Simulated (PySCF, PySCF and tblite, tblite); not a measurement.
# C₆H₇FO₂Si: a path driven as a shift of bonds, and NMR exchange, part 2 of 2

PySCF and tblite. Atoms count from 0.

## 10. Shieldings, end: PBE0/pcSseg-1

The job: settings as JSON, then the geometry in Å.

```
{"job": {"kind": "nmr", "xc": "PBE0", "basis": "pcSseg-1", "pop": false}, "charge": 0, "multiplicity": 1}
O      0.411235     2.381558     0.012234
C      1.386168     1.448571    -0.091427
O      2.545196     1.755113    -0.184603
C      0.827301     0.098483    -0.071881
C     -0.491908    -0.204939     0.041199
Si    -1.921499     1.003972     0.199166
C     -0.631783    -1.692384     0.020204
C      0.763594    -2.194352    -0.118267
C      1.585421    -1.136728    -0.168671
F      2.912151    -1.180539    -0.290112
H      0.799441     3.269773    -0.001429
H     -2.022851     1.829384    -1.000225
H     -1.797945     1.777770     1.430592
H     -3.114753     0.148439     0.291649
H     -1.269427    -2.010541    -0.807523
H     -1.110481    -2.050434     0.934309
H      1.034590    -3.230992    -0.166617
```

The program printed:

```text
coarse grid: 15744 points
cycle   1  E = -771.6361537972  dE =  1.856e+00  |g| = 9.941e-01  |ddm| = 4.111e+00
cycle   2  E = -771.2618924916  dE =  3.743e-01  |g| = 1.737e+00  |ddm| = 2.514e+00
cycle   3  E = -771.7988893935  dE = -5.370e-01  |g| = 3.238e-01  |ddm| = 1.900e+00
cycle   4  E = -771.8178190931  dE = -1.893e-02  |g| = 9.207e-02  |ddm| = 3.220e-01
cycle   5  E = -771.8190733979  dE = -1.254e-03  |g| = 3.288e-02  |ddm| = 8.417e-02
cycle   6  E = -771.8193177399  dE = -2.443e-04  |g| = 1.007e-02  |ddm| = 4.257e-02
cycle   7  E = -771.8193400512  dE = -2.231e-05  |g| = 3.424e-03  |ddm| = 1.193e-02
cycle   8  E = -771.8193427364  dE = -2.685e-06  |g| = 7.363e-04  |ddm| = 3.483e-03
final grid: 150800 points
cycle   9  E = -771.9028833427  dE = -3.097e-05  |g| = 1.206e-02  |ddm| = 4.618e-02
cycle  10  E = -771.9028256641  dE =  5.768e-05  |g| = 2.119e-02  |ddm| = 2.938e-02
cycle  11  E = -771.9029104486  dE = -8.478e-05  |g| = 2.769e-03  |ddm| = 2.017e-02
cycle  12  E = -771.9029119009  dE = -1.452e-06  |g| = 3.933e-04  |ddm| = 2.365e-03
cycle  13  E = -771.9029119235  dE = -2.262e-08  |g| = 1.518e-04  |ddm| = 4.481e-04
cycle  14  E = -771.9029119276  dE = -4.064e-09  |g| = 3.112e-05  |ddm| = 1.607e-04
cycle  15  E = -771.9029119277  dE = -1.321e-10  |g| = 1.581e-05  |ddm| = 4.297e-05
converged SCF energy = -771.9029119277

GIAO shielding tensors (ppm)
atom      isotropic    diamagn.    paramagn.     s11        s22        s33       span
  0 O      122.582     394.895    -272.313     -5.099    133.885    238.960    244.059
  1 C       22.043     244.818    -222.775    -83.782     73.989     75.920    159.702
  2 O      -97.257     398.701    -495.958   -317.446   -251.834    277.508    594.954
  3 C       40.000     263.098    -223.098    -61.035     55.497    125.538    186.573
  4 C       18.035     257.118    -239.083    -89.317    -24.372    167.795    257.112
  5 Si     430.723     881.024    -450.300    404.960    426.464    460.745     55.786
  6 C      141.864     250.492    -108.627    120.991    150.204    154.398     33.407
  7 C       65.614     260.443    -194.829    -11.426     57.038    151.231    162.657
  8 C       14.041     246.661    -232.620    -74.587     58.317     58.393    132.980
  9 F      299.736     470.843    -171.107    184.008    287.391    427.809    243.801
 10 H       25.459      30.273      -4.813     21.179     22.007     33.192     12.013
 11 H       27.111      29.177      -2.066     23.334     26.245     31.755      8.420
 12 H       27.111      29.177      -2.066     23.333     26.252     31.749      8.416
 13 H       27.648      29.266      -1.618     23.619     27.014     32.310      8.690
 14 H       28.398      29.437      -1.039     23.474     27.340     34.380     10.907
 15 H       28.398      29.435      -1.037     23.472     27.339     34.383     10.911
 16 H       25.487      30.197      -4.710     23.314     26.281     26.868      3.554
```

Wall time 34 s (1 thread of Arm Neoverse V2, shared host); peak memory 1 GiB.

In short: HOMO -7.00 eV, LUMO -2.01 eV; dipole 3.23 D.

## 11. The path in numbers

The job: settings as JSON, then the geometry in Å.

```
{"job": {"smiles": "O=C(O)C1=C([SiH3])CC=C1F", "charge": 0, "mult": 1, "motion": "shift", "what": "1,3-shift across a carboxyl group", "atoms": [10, 2, 0], "drives": [{"terms": [["d", [10, 2], 1], ["d", [10, 0], -1]], "neg": true, "n": 14}], "study": "path", "level": {"kind": "nmr", "xc": "PBE0", "basis": "pcSseg-1"}, "fields": [200, 250, 400], "first": 0, "seed": 39, "kind": "path"}, "charge": 0, "multiplicity": 1}
O      0.137601     2.437036     0.057074
C      1.002570     1.589008    -0.045995
O      2.293385     1.892931    -0.157258
C      0.682611     0.171242    -0.055687
C     -0.606707    -0.243475     0.050105
Si    -2.056510     0.945976     0.211774
C     -0.621023    -1.733628     0.008279
C      0.815677    -2.111147    -0.132801
C      1.546253    -0.987755    -0.167531
F      2.875205    -0.915082    -0.287046
H      2.420129     2.854303    -0.142983
H     -2.184761     1.746131    -0.998648
H     -1.967461     1.682589     1.465142
H     -3.221772     0.043085     0.291297
H     -1.226528    -2.093695    -0.826258
H     -1.069740    -2.145011     0.914906
H      1.174072    -3.120478    -0.194279
```

The program printed:

```text
stationary points (kcal/mol above the start)
  n  kind          group   xTB      DFT    lowest mode
  0  minimum      Cs       0.00     0.00      71.7
  1  saddle       Cs      33.64    34.61   -1755.4
  2  minimum      Cs       2.32     1.35      38.2

GFN2-xTB energies: T/K, barrier G, reaction G (kcal/mol), k forward, k back (1/s)
 150.00    30.52     2.04   1.06e-32      1e-29
 200.00    30.53     2.02   1.84e-21   2.95e-19
 250.00    30.54     1.99   1.05e-14    5.8e-13
 298.15    30.56     1.97   2.47e-10   6.85e-09
 350.00    30.59     1.94   5.74e-07   9.35e-06
 400.00    30.64     1.91   0.000152    0.00168
 500.00    30.76     1.86      0.376       2.44

PBE0/pcSseg-1 + D3(BJ) energies: T/K, barrier G, reaction G (kcal/mol), k forward, k back (1/s)
 150.00    31.50     1.08   4.01e-34   1.49e-32
 200.00    31.50     1.05   1.58e-22   2.23e-21
 250.00    31.51     1.03   1.47e-15   1.16e-14
 298.15    31.54     1.00   4.76e-11   2.58e-10
 350.00    31.57     0.97   1.41e-07   5.73e-07
 400.00    31.62     0.95   4.44e-05   0.000146
 500.00    31.73     0.89      0.141      0.346
```

Barriers by level (kcal/mol; entropies in cal/(mol K)). Zero-point and thermal terms come from xTB in every row. ΔG‡ leaves symmetry out; the rate counts one path; effective ΔG‡, where given, is the barrier that would give that rate by Eyring's equation alone:

```csv
level,ΔE‡,with zero-point,ΔH‡,ΔS‡,ΔG‡ (298 K),ΔE of reaction,k at 298 K (1/s),effective ΔG‡
GFN2-xTB,33.64,30.53,30.39,-0.6,30.56,2.32,2.5e-10,30.56
PBE0/pcSseg-1 + D3(BJ),34.61,31.50,31.37,-0.6,31.54,1.35,4.8e-11,31.54
```

Sites that the driver pairs across this motion, and where their lines would merge (no couplings; faster rotations or exchange between molecules can average them sooner):

```csv
nucleus,sites: shielding (ppm),proton frequency (MHz),spread (Hz),coalescence (K),lines at 298 K
$^{17}$O,O2: 133.7; O2 (end): -97.3,400,12530,780,–
$^{17}$O,O0: -84.9; O0 (end): 122.6,400,11255,776,–
$^{13}$C,C4: 5.9; C4 (end): 18.0,400,1217,699,–
$^{19}$F,F9: 301.9; F9 (end): 299.7,400,809,686,–
$^{13}$C,C1: 16.2; C1 (end): 22.0,400,584,676,–
$^{29}$Si,Si5: 434.6; Si5 (end): 430.7,400,312,659,–
$^{13}$C,C8: 16.0; C8 (end): 14.0,400,196,646,–
$^{1}$H,H10: 25.03; H10 (end): 25.46,400,172,642,–
```

Rows that set an atom against itself at the end compare its shielding in the two forms.

Lines of quadrupolar nuclei are broad, so their coalescence could hardly be seen.

## 12. What came out

What follows sums up all 2 parts.

```
                        quantity                               value
barrier (PBE0/pcSseg-1 + D3(BJ))  ΔE‡ 34.6, ΔG‡(298 K) 31.5 kcal/mol
              barrier (GFN2-xTB)                   ΔE‡ 33.6 kcal/mol
                   rate at 298 K                         4.8e-11 s⁻¹
                 end of the path         1.4 kcal/mol from the start
```

DFT puts the top 34.6 kcal/mol above the start (xTB: 33.6); the rate from the DFT barrier is 4.8e-11 s⁻¹ at 298 K. An error of 1.4 kcal/mol changes that rate tenfold. The moving atom is hydrogen and the barrier is narrow, so tunnelling, which is left out, should speed the exchange.
